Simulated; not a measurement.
**CS2: one candidate structure**

Aim: relax CS2 from this start, 2H molybdenite type (P6_3/mmc, No. 194), and see where it ends.

Program: an electronic-structure code. Level of theory: DFT PBE, scalar-relativistic, plane waves, PAW. These are calculated values, not measurements.

3 further runs of the same task are left out: 1 that didn't finish, 2 set aside as unsound or not needed.

## (1) Starting point

Symmetry: P6_3/mmc, No. 194, hexagonal system. Conventional cell: a = 3.388 Å, b = 3.388 Å, c = 13.178 Å, α = 90.00°, β = 90.00°, γ = 120.00°. Around C (site symmetry -6m2) lie 6 S at 2.54 Å. S (site symmetry 3m) has 3 C at 2.54 Å as nearest neighbours.

Structure file:

```xyz
6
Lattice="3.3881 0.0000 0.0000 -1.6941 2.9342 0.0000 0.0000 0.0000 13.1785" Properties=species:S:1:pos:R:3 pbc="T T T"
C     0.0000    1.9561    3.2946
C     1.6941    0.9781    9.8838
S     0.0000    1.9561    8.2695
S     1.6941    0.9781    1.6803
S     0.0000    1.9561   11.4982
S     1.6941    0.9781    4.9090
```

## (2) Probe: one point at the start

input.yaml reads:

```yaml
crystal:
  lattice:
    - [3.3881345477, 0.0, 0.0]
    - [-1.6940672739, 2.9342105898, 0.0]
    - [0.0, 0.0, 13.1784540202]
  atoms:
    - { symbol: C, position: [0.3333333333, 0.6666666667, 0.25] }
    - { symbol: C, position: [0.6666666667, 0.3333333333, 0.75] }
    - { symbol: S, position: [0.3333333333, 0.6666666667, 0.6275] }
    - { symbol: S, position: [0.6666666667, 0.3333333333, 0.1275] }
    - { symbol: S, position: [0.3333333333, 0.6666666667, 0.8725] }
    - { symbol: S, position: [0.6666666667, 0.3333333333, 0.3725] }
basis:
  ecutwfc: 420
kpoints:
  mp_grid: { grid: [6, 6, 2] }
hamiltonian:
  xc: pbe
scf:
  occupations: { method: gaussian, width: 0.1 }
  lower_state_search: "off"
output:
  forces: true
  stress: true
  eigenvalues: true
```

Started as:

```sh
$ dft run input.yaml --threads 1 --pin off --max-ram 2560MiB --backend cpu --events-out ev --progress --plain --runs-dir out
```

The program printed, shortened:

```text
[...]
SCF converged after 7 iterations
Free energy (F): -4095.495977 eV
[...]
E sigma→0 (E₀):  -4095.477264 eV
Entropy (-TS):   -0.037427 eV (-6.238 meV/atom)
Fermi energy:    2.517469 eV
[...]
--- Forces (eV/Å), atoms counted from 1 ---
  atom   1  C      0.00000000    -0.00000000     0.00000000
  atom   2  C     -0.00000000     0.00000000     0.00000000
  atom   3  S     -0.00000000     0.00000000     1.67874809
  atom   4  S      0.00000000    -0.00000000     1.67874809
  atom   5  S     -0.00000000     0.00000000    -1.67874809
  atom   6  S      0.00000000    -0.00000000    -1.67874809
[...]
--- Stress (GPa, compression-positive) ---
      -15.576584       0.000000       0.000000
        0.000000     -15.576584       0.000000
        0.000000       0.000000     -15.488577
  P = ⅓ Tr σ = -15.5472 GPa (-155.472 kbar)
--- Band table (eV; the first three rows and the last of 14) ---
  k-point 0: bands = ["-10.9386", "-10.8266", "-9.7367", "-9.5094", "-5.2938", "-4.9492", "0.0551", "1.1743", "1.6966", "2.1922", "2.1922", "2.2281", "2.2281", "2.8311", "3.3448", "3.3448", "3.4181", "3.4181", "4.7443", "4.7443", "4.7700", "4.7700"]
[...]
```

It took 7.8 s on 1 thread of Intel Xeon at 2.50GHz (Skylake/Cascade Lake), shared host; peak memory 0.36 GiB.

Read-out: pressure -15.5 GPa, largest force 1.68 eV/Å, gap on this mesh none (metal). With stress or forces this large, a rough relaxation on a coarse mesh goes ahead of the careful one.

## (3) Rough relaxation on the coarse mesh

Edit input.yaml of step 2 so:

```diff
@@ -25 +25,6 @@
   eigenvalues: true
+relax:
+  adjacent_minimum: "off"
+  f_tol: 0.04
+  max_steps: 70
+  cell: { stress_tol: 0.4 }
```

Started as:

```sh
$ dft run input.yaml --threads 1 --pin off --max-ram 2560MiB --backend cpu --events-out ev --progress --plain --runs-dir out
```

The program printed:

```text
Warning: RAYON_NUM_THREADS=1 ignored (pool sized by the plan → 1); use --threads N
Engine: dft, x86_64-unknown-linux-gnu
Pseudopotentials: kind: paw
Pseudopotential: C, paw, valence charge 4, recommended cutoff 420 eV (normal), C.paw
Pseudopotential: S, paw, valence charge 6, recommended cutoff 420 eV (normal), S.paw
Functional definition: PBE
  parameter kappa = 0.804
  parameter beta = 0.06672455060314922
  exchange = pbe_x(kappa = kappa, mu = beta*pi^2/3)
  correlation = pbe_c(beta = beta)
Crystal: 6 atoms, lattice volume = 131.014 Å³
Basis set: ecut = 420 eV, 2565 PW (Γ), exchange–correlation on 48×48×180 points (8 copies of the dense FFT grid, shifted against one another)
Bands: 22, of which v1, the nominal top of the filled ones, is band 16 counted from 1 (15 counted from 0)
Symmetry: 24 space group operations
Space group: P63/mmc (ITA 194), of the structure as read, at distance tolerance 5.1e-5 Å
k-points: 14 of 72
Non-local potential: C, projectors of the file, l = 0: 2, l = 1: 2, l = 2: 1
Non-local potential: S, projectors of the file, l = 0: 2, l = 1: 2, l = 2: 2
PAW form: soft (Blöchl's): semilocal exchange-correlation on the pseudo side does not see the compensation charge
PAW one-centre angular grid: C, 110 points (default); XC on 64 Gauss nodes
PAW one-centre angular grid: S, 110 points (default); XC on 64 Gauss nodes
Initial density: superposition of atomic densities (neutral atoms: chi_scale 0, normalization atom), corrected by the library's trained network
Initial wavefunctions: pseudopotential atomic-orbital guess
Functional: x = pbe(κ = 0.804, μ = 0.2195149727645171), c = pbe(β = 0.06672455060314922)
SCF iter   1: F=—  HF=-4095.525929 eV  |F-HF|=—  |Δ(HF+E_count)|=         —  Δρ=8.76e-3  dr2=2.74e-1  ethr=1.77e-3  ⟨swp⟩=6.9  Hψ=1412  notcnv=0
preconditioner: auto → Kerker (q_TF=auto, 2.157 Å⁻¹)  [metal: Δε(μ)=0.046 eV  Ē_g=6.837 eV  σ=0.100 eV  W_gap=0.25  n_scr=14 (ndim 8)  ℏωp=18.4 eV  f_vac=0.006  D(μ)=7.28/eV (n_scr^D=66)]
SCF iter   2: F=—  HF=-4095.501880 eV  |F-HF|=—  |Δ(HF+E_count)|=   2.40e-2  Δρ=3.86e-3  dr2=6.08e-2  ethr=8.57e-4  ⟨swp⟩=1.0  Hψ=420  notcnv=0
SCF iter   3: F=—  HF=-4095.496108 eV  |F-HF|=—  |Δ(HF+E_count)|=   5.77e-3  Δρ=5.89e-4  dr2=1.20e-3  ethr=1.90e-4  ⟨swp⟩=2.0  Hψ=345  notcnv=0
SCF iter   4: F=—  HF=-4095.496254 eV  |F-HF|=—  |Δ(HF+E_count)|=   1.46e-4  Δρ=1.63e-4  dr2=1.06e-4  ethr=3.74e-6  ⟨swp⟩=2.6  Hψ=484  notcnv=0
SCF iter   5: F=—  HF=-4095.496273 eV  |F-HF|=—  |Δ(HF+E_count)|=   1.88e-5  Δρ=5.70e-5  dr2=1.23e-5  ethr=3.31e-7  ⟨swp⟩=2.2  Hψ=439  notcnv=0
SCF iter   6: F=—  HF=-4095.495976 eV  |F-HF|=—  |Δ(HF+E_count)|=   2.97e-4  Δρ=1.68e-5  dr2=5.38e-7  ethr=3.84e-8  ⟨swp⟩=2.1  Hψ=452  notcnv=0
SCF iter   7: F=-4095.495977 eV  HF=-4095.495977 eV  |F-HF|=3.20e-8  |Δ(HF+E_count)|=   9.37e-7  Δρ=4.15e-6  dr2=4.02e-8  ethr=3.13e-10  ⟨swp⟩=5.9  Hψ=1359  notcnv=0
SCF 1 converged in 7 iterations: F = -4095.495977 eV  dr2 = 4.02e-8
relax step   1: F+E_penalty+E_count = -4095.49597718 eV  Δ(F+E_penalty+E_count) = +0.000e0 eV  max|allowed force component| = 1.679e0 eV/Å  Δτ_max = 0.0000 Å  P = -15.547 GPa  Ω = 131.014 Å³  (7 SCF iters, dr2 threshold 1.00e-7 eV, accepted)
Crystal: 6 atoms, lattice volume = 113.854 Å³
Basis set: ecut = 420 eV, 2263 PW (Γ), exchange–correlation on 48×48×180 points (8 copies of the dense FFT grid, shifted against one another)
Initial density: handed on by an earlier stage of this run
Initial wavefunctions: those handed on with the density
iter 1 solved again at ethr=1.02e-3 eV; its pass at ethr=3.10e-3 eV (dr2=3.25e-1 eV) is discarded
SCF iter   1: F=—  HF=-4097.731946 eV  |F-HF|=—  |Δ(HF+E_count)|=         —  Δρ=1.46e-2  dr2=3.31e-1  ethr=1.02e-3  ⟨swp⟩=1.0  Hψ=1870  notcnv=0
preconditioner: auto → none  [metal: Δε(μ)=0.046 eV  Ē_g=7.843 eV  σ=0.100 eV  W_gap=0.26  n_scr=8 (ndim 8)  ℏωp=19.7 eV  f_vac=0.006  D(μ)=7.36/eV (n_scr^D=78)]
SCF iter   2: F=—  HF=-4097.673501 eV  |F-HF|=—  |Δ(HF+E_count)|=   5.84e-2  Δρ=4.26e-3  dr2=2.86e-2  ethr=1.02e-3  ⟨swp⟩=2.1  Hψ=496  notcnv=0
SCF iter   3: F=—  HF=-4097.671291 eV  |F-HF|=—  |Δ(HF+E_count)|=   2.21e-3  Δρ=9.77e-4  dr2=1.91e-3  ethr=8.95e-5  ⟨swp⟩=2.3  Hψ=389  notcnv=0
SCF iter   4: F=—  HF=-4097.671218 eV  |F-HF|=—  |Δ(HF+E_count)|=   7.27e-5  Δρ=5.34e-4  dr2=4.14e-4  ethr=5.96e-6  ⟨swp⟩=2.0  Hψ=453  notcnv=0
SCF iter   5: F=—  HF=-4097.671039 eV  |F-HF|=—  |Δ(HF+E_count)|=   1.79e-4  Δρ=1.92e-4  dr2=4.46e-5  ethr=1.29e-6  ⟨swp⟩=2.1  Hψ=469  notcnv=0
SCF iter   6: F=—  HF=-4097.671045 eV  |F-HF|=—  |Δ(HF+E_count)|=   6.63e-6  Δρ=4.03e-5  dr2=1.63e-6  ethr=1.39e-7  ⟨swp⟩=2.4  Hψ=457  notcnv=0
SCF iter   7: F=-4097.671046 eV  HF=-4097.671046 eV  |F-HF|=8.11e-9  |Δ(HF+E_count)|=   6.24e-7  Δρ=4.81e-6  dr2=2.22e-8  ethr=1.87e-9  ⟨swp⟩=5.0  Hψ=1313  notcnv=0
SCF 2 converged in 7 iterations: F = -4097.671046 eV  dr2 = 2.22e-8
relax step   2: F+E_penalty+E_count = -4097.67104606 eV  Δ(F+E_penalty+E_count) = -2.175e0 eV  max|allowed force component| = 4.501e-1 eV/Å  Δτ_max = 0.1375 Å  P = -11.877 GPa  Ω = 113.854 Å³  energy of the carried Pulay correction = +6.519e-3 eV  (7 SCF iters, dr2 threshold 6.00e-7 eV, accepted)
Crystal: 6 atoms, lattice volume = 100.976 Å³
Basis set: ecut = 420 eV, 1961 PW (Γ), exchange–correlation on 48×48×180 points (8 copies of the dense FFT grid, shifted against one another)
iter 1 solved again at ethr=6.42e-4 eV; its pass at ethr=3.10e-3 eV (dr2=2.05e-1 eV) is discarded
SCF iter   1: F=—  HF=-4098.721667 eV  |F-HF|=—  |Δ(HF+E_count)|=         —  Δρ=1.18e-2  dr2=2.07e-1  ethr=6.42e-4  ⟨swp⟩=1.0  Hψ=1865  notcnv=0
preconditioner: auto → none  [metal: Δε(μ)=0.103 eV  Ē_g=8.572 eV  σ=0.100 eV  W_gap=0.45  n_scr=8 (ndim 8)  ℏωp=20.9 eV  f_vac=0.001  D(μ)=5.89/eV (n_scr^D=66)]
SCF iter   2: F=—  HF=-4098.685939 eV  |F-HF|=—  |Δ(HF+E_count)|=   3.57e-2  Δρ=3.18e-3  dr2=1.14e-2  ethr=6.42e-4  ⟨swp⟩=2.1  Hψ=481  notcnv=0
SCF iter   3: F=—  HF=-4098.684634 eV  |F-HF|=—  |Δ(HF+E_count)|=   1.31e-3  Δρ=7.96e-4  dr2=1.07e-3  ethr=3.57e-5  ⟨swp⟩=2.9  Hψ=528  notcnv=0
SCF iter   4: F=—  HF=-4098.684598 eV  |F-HF|=—  |Δ(HF+E_count)|=   3.59e-5  Δρ=3.19e-4  dr2=1.20e-4  ethr=3.35e-6  ⟨swp⟩=2.1  Hψ=435  notcnv=0
SCF iter   5: F=—  HF=-4098.684490 eV  |F-HF|=—  |Δ(HF+E_count)|=   1.08e-4  Δρ=6.60e-5  dr2=3.12e-6  ethr=3.74e-7  ⟨swp⟩=2.2  Hψ=461  notcnv=0
SCF iter   6: F=-4098.684492 eV  HF=-4098.684491 eV  |F-HF|=4.26e-8  |Δ(HF+E_count)|=   1.65e-6  Δρ=1.33e-5  dr2=1.10e-7  ethr=1.87e-9  ⟨swp⟩=5.8  Hψ=1346  notcnv=0
SCF 3 converged in 6 iterations: F = -4098.684492 eV  dr2 = 1.10e-7
relax step   3: F+E_penalty+E_count = -4098.68449153 eV  Δ(F+E_penalty+E_count) = -1.013e0 eV  max|allowed force component| = 3.319e-1 eV/Å  Δτ_max = 0.0195 Å  P = -8.179 GPa  Ω = 100.976 Å³  energy of the carried Pulay correction = +1.205e-2 eV  (6 SCF iters, dr2 threshold 6.00e-7 eV, accepted)
[... from here on, the SCF cycles and remarks between the steps are left out ...]
relax step   4: F+E_penalty+E_count = -4099.37197521 eV  Δ(F+E_penalty+E_count) = -6.875e-1 eV  max|allowed force component| = 2.536e-1 eV/Å  Δτ_max = 0.0426 Å  P = -5.032 GPa  Ω = 90.494 Å³  energy of the carried Pulay correction = +1.702e-2 eV  (6 SCF iters, dr2 threshold 6.00e-7 eV, accepted)
relax step   5: F+E_penalty+E_count = -4099.42070364 eV  Δ(F+E_penalty+E_count) = -4.873e-2 eV  max|allowed force component| = 7.931e-2 eV/Å  Δτ_max = 0.0404 Å  P = +3.881 GPa  Ω = 83.055 Å³  energy of the carried Pulay correction = +2.085e-2 eV  (6 SCF iters, dr2 threshold 6.00e-7 eV, accepted)
relax step   6: F+E_penalty+E_count = -4099.47498928 eV  Δ(F+E_penalty+E_count) = -5.429e-2 eV  max|allowed force component| = 1.364e-1 eV/Å  Δτ_max = 0.0069 Å  P = -0.202 GPa  Ω = 86.445 Å³  energy of the carried Pulay correction = +1.907e-2 eV  (6 SCF iters, dr2 threshold 6.00e-7 eV, accepted)
relax step   7: F+E_penalty+E_count = -4099.47786563 eV  Δ(F+E_penalty+E_count) = -2.876e-3 eV  max|allowed force component| = 5.028e-2 eV/Å  Δτ_max = 0.0044 Å  P = -0.026 GPa  Ω = 86.524 Å³  energy of the carried Pulay correction = +1.903e-2 eV  (6 SCF iters, dr2 threshold 6.00e-7 eV, accepted)
relax step   8: F+E_penalty+E_count = -4099.47943668 eV  Δ(F+E_penalty+E_count) = -1.571e-3 eV  max|allowed force component| = 1.341e-2 eV/Å  Δτ_max = 0.0112 Å  P = -0.134 GPa  Ω = 86.042 Å³  energy of the carried Pulay correction = +1.928e-2 eV  (6 SCF iters, dr2 threshold 1.58e-7 eV, accepted)
relax step   9: F+E_penalty+E_count = -4099.48065838 eV  Δ(F+E_penalty+E_count) = -1.222e-3 eV  max|allowed force component| = 3.014e-3 eV/Å  Δτ_max = 0.0414 Å  P = -0.069 GPa  Ω = 83.904 Å³  energy of the carried Pulay correction = +2.040e-2 eV  (7 SCF iters, accepted)
relax step  10: F+E_penalty+E_count = -4099.48158397 eV  Δ(F+E_penalty+E_count) = -9.256e-4 eV  max|allowed force component| = 1.247e-2 eV/Å  Δτ_max = 0.0175 Å  P = +0.020 GPa  Ω = 84.666 Å³  energy of the carried Pulay correction = +2.000e-2 eV  (6 SCF iters, dr2 threshold 4.13e-7 eV, accepted)
Basis set: ecut = 420 eV, 1637 PW (Γ), exchange–correlation on 40×40×180 points (8 copies of the dense FFT grid, shifted against one another)
Initial wavefunctions: pseudopotential atomic-orbital guess (no wavefunctions were taken with the density)
iter 1 solved again at ethr=9.78e-7 eV; its pass at ethr=3.10e-3 eV (dr2=3.13e-4 eV) is discarded
SCF iter   1: F=—  HF=-4099.476036 eV  |F-HF|=—  |Δ(HF+E_count)|=         —  Δρ=2.94e-4  dr2=1.24e-5  ethr=9.78e-7  ⟨swp⟩=3.2  Hψ=2435  notcnv=0
preconditioner: auto → none  [insulator: Δε(μ)=0.156 eV  Ē_g=9.543 eV  σ=0.100 eV  W_gap=0.71  n_scr=8 (ndim 8)  ℏωp=22.8 eV  f_vac=0.000  D(μ)=3.24/eV (n_scr^D=28)  ε∞_Penn≈6.7]
SCF iter   2: F=—  HF=-4099.476083 eV  |F-HF|=—  |Δ(HF+E_count)|=   4.72e-5  Δρ=1.45e-4  dr2=1.99e-6  ethr=3.87e-8  ⟨swp⟩=2.5  Hψ=492  notcnv=0
SCF iter   3: F=—  HF=-4099.476087 eV  |F-HF|=—  |Δ(HF+E_count)|=   4.14e-6  Δρ=2.71e-5  dr2=3.52e-7  ethr=6.23e-9  ⟨swp⟩=2.0  Hψ=522  notcnv=0
SCF iter   4: F=—  HF=-4099.476088 eV  |F-HF|=—  |Δ(HF+E_count)|=   2.63e-7  Δρ=8.01e-6  dr2=1.22e-7  ethr=1.10e-9  ⟨swp⟩=2.1  Hψ=471  notcnv=0
SCF iter   5: F=—  HF=-4099.476088 eV  |F-HF|=—  |Δ(HF+E_count)|=   8.55e-9  Δρ=2.60e-6  dr2=1.08e-8  ethr=3.81e-10  ⟨swp⟩=2.4  Hψ=415  notcnv=0
SCF iter   6: F=-4099.476088 eV  HF=-4099.476088 eV  |F-HF|=1.56e-10  |Δ(HF+E_count)|=  3.20e-10  Δρ=4.09e-7  dr2=2.34e-10  ethr=1.20e-11  ⟨swp⟩=4.6  Hψ=1051  notcnv=0
SCF 11 converged in 6 iterations: F = -4099.476088 eV  dr2 = 2.34e-10
relax step  11: F+E_penalty+E_count = -4099.47608751 eV  Δ(F+E_penalty+E_count) = +5.496e-3 eV  max|allowed force component| = 1.259e-2 eV/Å  Δτ_max = 0.0000 Å  P = -0.058 GPa  Ω = 84.666 Å³  stress off target by 1.99e-1 GPa  SCF on the basis re-selected at this cell (its energy is not comparable with the rows above)  (6 SCF iters)
basis re-selected at this cell: Δ(F+E_penalty+E_count) = +5.496e-3 eV, ΔP = -0.078 GPa vs the last step (what re-selecting the basis moved, of the pressure what is left beyond the Pulay correction that the steps carried, after the strain that the cell walked since its last selection, with what the two solves' SCF thresholds leave and, on support functions, any second-order correction that the steps lacked; it is no measure of the basis error at this ecutwfc). The dense FFT grid was sized anew with the basis: this SCF ran on 20×20×90 points, the steps before it on 24×24×90, so part of this shift can come from that change (see relax.cell in the input reference). This SCF's stress stands 1.99e-1 GPa from its target on what of the cell is left free (relax.cell.stress_tol is 4.00e-1 GPa) and its largest allowed force component is 1.26e-2 eV/Å (relax.f_tol is 4.00e-2 eV/Å): within both
SCF converged after 6 iterations
Free energy (F): -4099.476088 eV
Harris-Foulkes:  -4099.476088 eV  (|F-HF|=1.56e-10)
Internal energy: -4099.459872 eV  (E = F + TS)
E sigma→0 (E₀):  -4099.467980 eV
Entropy (-TS):   -0.016216 eV (-2.703 meV/atom)
Fermi energy:    7.851779 eV
--- Per-component energies (eV) ---
  E_band       = 37.301890
  E_kinetic    = 584.553306
  E_local      = -762.337613  (includes V_loc(G=0)·N_el)
  E_nonlocal   = 172.210707
  E_hartree    = 267.077481
  E_xc         = -479.191279
  E_vxc        = -462.218811  (∫ρ·V_xc dr)
  E_paw        = -2595.878387  (= ΣΔE_a)
  E_vpaw       = -29.060321  (= ΣTr[D̂ρ^β])
  E_aug_tail   = 0.000012  (compensation charges beyond the density's cutoff)
  E_ewald      = -1285.894099
  E_smearing   = -0.016216  (= −TS)
  E_closure    = 0.000000  (closes the sum)
  Σ components = -4099.476088   (vs F -4099.476088, Δ=0.00e0)
--- Forces (eV/Å), atoms counted from 1 ---
  atom   1  C     -0.00000000    -0.00000000     0.00000000
  atom   2  C      0.00000000     0.00000000    -0.00000000
  atom   3  S     -0.00000000     0.00000000     0.01258668
  atom   4  S      0.00000000    -0.00000000     0.01258668
  atom   5  S     -0.00000000     0.00000000    -0.01258668
  atom   6  S      0.00000000    -0.00000000    -0.01258668
  max |Σ_I F_I| component: 7.17e-17 eV/Å
--- Stress (GPa, compression-positive) ---
        0.012370      -0.000000      -0.000000
       -0.000000       0.012370       0.000000
       -0.000000       0.000000      -0.199400
  P = ⅓ Tr σ = -0.0582 GPa (-0.582 kbar)
--- Band table (eV; the first three rows and the last of 14) ---
  k-point 0: bands = ["-10.0827", "-10.0209", "-7.4840", "-7.2738", "-1.4941", "-0.6888", "3.1118", "4.7114", "7.5313", "7.5313", "7.5438", "7.5438", "9.2582", "10.3329", "10.3329", "10.3816", "10.3816", "10.7625", "11.5709", "11.5709", "11.5862", "11.5862"]
  k-point 1: bands = ["-10.0526", "-10.0526", "-7.3803", "-7.3803", "-1.1293", "-1.1293", "3.8883", "3.8883", "7.5373", "7.5373", "7.5373", "7.5373", "10.0517", "10.0517", "10.3570", "10.3570", "10.3570", "10.3570", "11.5786", "11.5786", "11.5786", "11.5786"]
  k-point 2: bands = ["-9.5035", "-9.4429", "-6.9130", "-6.7071", "-1.0408", "-0.3110", "3.5853", "4.4130", "4.5315", "4.9421", "6.5731", "6.5920", "7.5595", "7.7503", "9.6063", "9.6948", "9.7857", "10.1105", "11.0827", "12.1433", "12.2261", "12.2344"]
  k-point 13: bands = ["-5.0337", "-5.0337", "-3.0923", "-3.0923", "-3.0355", "-3.0355", "0.6942", "0.6942", "1.2975", "1.2975", "3.4779", "3.4779", "3.5884", "3.5884", "7.2749", "7.2749", "8.2692", "8.2692", "8.9508", "8.9508", "11.6644", "11.6644"]
--- Relaxed structure (10 steps of the walk, 10 accepted, 1 SCFs on fresh bases) ---
  F+E_penalty+E_count = -4099.47608751 eV   max|allowed force component| = 1.259e-2 eV/Å   (the final SCF, on the basis selected at the relaxed cell)
  cell:  # Å, volume = 84.6660 Å³
    - [2.817557073808757, 2.400616837643336e-11, 2.9978216239809685e-34]
    - [-1.4087785369251686, 2.4400760025189276, -1.7817817387858145e-33]
    - [1.166029680284634e-33, -7.329329418931988e-33, 12.31496531428478]
  atoms:
    - { symbol: C, position: [0.33333333333333337, 0.6666666666666666, 0.25] }
    - { symbol: C, position: [0.6666666666666667, 0.3333333333333333, 0.7500000000000001] }
    - { symbol: S, position: [0.33333333333333337, 0.6666666666666666, 0.6363920991896637] }
    - { symbol: S, position: [0.6666666666666667, 0.3333333333333333, 0.1363920991896637] }
    - { symbol: S, position: [0.33333333333333337, 0.6666666666666666, 0.8636079008103364] }
    - { symbol: S, position: [0.6666666666666667, 0.3333333333333333, 0.3636079008103364] }
```

It took 63 s on 1 thread of Intel Xeon at 2.50GHz (Skylake/Cascade Lake), shared host; peak memory 0.39 GiB.

The steps of the relaxation:

```
step  E - E(step 1) (eV/cell)  largest force component (eV/Å)  pressure (GPa)  volume (Å³)
   1                   0.0000                          1.6787          -15.55       131.01
   2                  -2.1751                          0.4501          -11.88       113.85
   3                  -3.1885                          0.3319           -8.18       100.98
   4                  -3.8760                          0.2536           -5.03        90.49
   5                  -3.9247                          0.0793            3.88        83.05
   6                  -3.9790                          0.1364           -0.20        86.44
   7                  -3.9819                          0.0503           -0.03        86.52
   8                  -3.9835                          0.0134           -0.13        86.04
   9                  -3.9847                          0.0030           -0.07        83.90
  10                  -3.9856                          0.0125            0.02        84.67
  11                  -3.9801                          0.0126           -0.06        84.67
```

Step 1 is the start. Step 11 repeats the geometry before it on a plane-wave basis chosen anew for that cell, so its energy need not be comparable with the rows above.

|  | before | after | change |
| --- | --- | --- | --- |
| a (Å) | 3.388 | 2.818 | -16.8 % |
| b (Å) | 3.388 | 2.818 | -16.8 % |
| c (Å) | 13.178 | 12.315 | -6.6 % |
| volume (Å³/atom) | 21.84 | 14.11 | -35.4 % |
| shortest distance (Å) | 2.536 | 2.146 | -15.4 % |
| space group (0.01 Å) | P6_3/mmc | P6_3/mmc | same |

Forces and stress were held to the start's 24 operations: a distortion of lower symmetry was not tested.

(Continued in part 2 of 3.)
